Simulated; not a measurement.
# Li2NbO3: one candidate of a structure search

Aim: relax a trial structure of Li2NbO3 and see where it ends.

Method: DFT PBE, scalar-relativistic, plane waves, PAW.

1 further run of the same task is left out (set aside as unsound or not needed).

## (1) The structure to begin with

It takes space group R-3m (No. 166, trigonal). The conventional cell has a = 3.587 Å, b = 3.587 Å, c = 16.954 Å, α = 90.00°, β = 90.00°, γ = 120.00°. Li (site symmetry 3m) is surrounded by 5 O at 1.83 to 2.47 Å and 3 Nb at 2.10 Å and 3 Li at 2.19 Å. Around Nb (site symmetry -3m) lie 6 Li at 2.10 Å. Around O (site symmetry 3m) lie 1 Li at 1.83 Å. O (site symmetry -3m) is surrounded by 2 Li at 2.47 Å and 6 O at 2.48 Å.

Coordinates:

```cif
data_structure
_symmetry_space_group_name_H-M 'P 1'
_symmetry_Int_Tables_number 1
_cell_length_a 6.0187
_cell_length_b 6.0187
_cell_length_c 6.0187
_cell_angle_alpha 34.673
_cell_angle_beta 34.673
_cell_angle_gamma 34.673
_cell_volume 62.97
loop_
_atom_site_label
_atom_site_type_symbol
_atom_site_fract_x
_atom_site_fract_y
_atom_site_fract_z
_atom_site_occupancy
Li1 Li 0.85447 0.85447 0.85447 1
Li2 Li 0.14553 0.14553 0.14553 1
Nb1 Nb 0.50000 0.50000 0.50000 1
O1 O 0.25328 0.25328 0.25328 1
O2 O 0.74672 0.74672 0.74672 1
O3 O 0.00000 0.00000 0.00000 1
```

A structure generator made this guess: random cell by space group and Wyckoff sites (R-3m, No. 166). Its size is a rough estimate.

## (2) Probe: one point on a coarse mesh

File input.yaml:

```yaml
crystal:
  lattice:
    - [1.79346885, 1.03545972, 5.6512434]
    - [-1.79346885, 1.03545972, 5.6512434]
    - [0.0, -2.07091944, 5.6512434]
  atoms:
    - { symbol: Li, position: [0.85447465, 0.85447465, 0.85447465] }
    - { symbol: Li, position: [0.14552535, 0.14552535, 0.14552535] }
    - { symbol: Nb, position: [0.5, 0.5, 0.5] }
    - { symbol: O, position: [0.25328113, 0.25328113, 0.25328113] }
    - { symbol: O, position: [0.74671887, 0.74671887, 0.74671887] }
    - { symbol: O, position: [0.0, 0.0, 0.0] }
basis:
  ecutwfc: 420
kpoints:
  mp_grid: { grid: [6, 6, 6] }
hamiltonian:
  xc: pbe
scf:
  occupations: { method: gaussian, width: 0.1 }
  lower_state_search: "off"
output:
  forces: true
  stress: true
  eigenvalues: true
```

The run is started by

```console
$ dft run input.yaml --threads 1 --pin off --max-ram 2560MiB --backend cpu --events-out ev --progress --plain --runs-dir out
```

Log, cut to the lines that bear on the results:

```text
[...]
SCF converged after 8 iterations
Free energy (F): -6649.971234 eV
[...]
E sigma→0 (E₀):  -6649.952237 eV
Entropy (-TS):   -0.037994 eV (-6.332 meV/atom)
Fermi energy:    7.454648 eV
[...]
--- Forces (eV/Å), atoms counted from 1 ---
  atom   1  Li     0.00000000     0.00000000     3.83960637
  atom   2  Li     0.00000000    -0.00000000    -3.83960637
  atom   3  Nb    -0.00000000     0.00000000     0.00000000
  atom   4  O      0.00000000    -0.00000000    -3.84712063
  atom   5  O     -0.00000000     0.00000000     3.84712063
  atom   6  O     -0.00000000    -0.00000000     0.00000000
[...]
--- Stress (GPa, compression-positive) ---
       30.855956       0.000000      -0.000000
        0.000000      30.855956      -0.000000
       -0.000000      -0.000000     -29.941510
  P = ⅓ Tr σ = 10.5901 GPa (105.901 kbar)
--- Band table (eV; the first three rows and the last of 32) ---
  k-point 0: bands = ["-48.0987", "-39.0794", "-38.8624", "-24.2500", "-24.2500", "-24.1281", "-10.4434", "-9.9526", "-7.7908", "2.9023", "2.9023", "3.4046", "4.8508", "4.9582", "4.9582", "6.3606", "6.3606", "6.4725", "7.3699", "7.3699", "8.2138", "9.4892", "9.4892", "10.4577", "15.1806"]
[...]
```

Run time: 5.3 s. Hardware: 1 thread of AMD EPYC (Zen 3), shared host; peak memory 0.37 GiB.

Read-out: pressure 10.6 GPa, largest force 3.85 eV/Å, gap on this mesh none (metal). A cheap, loose relaxation comes first.

(Continued in part 2 of 4.)
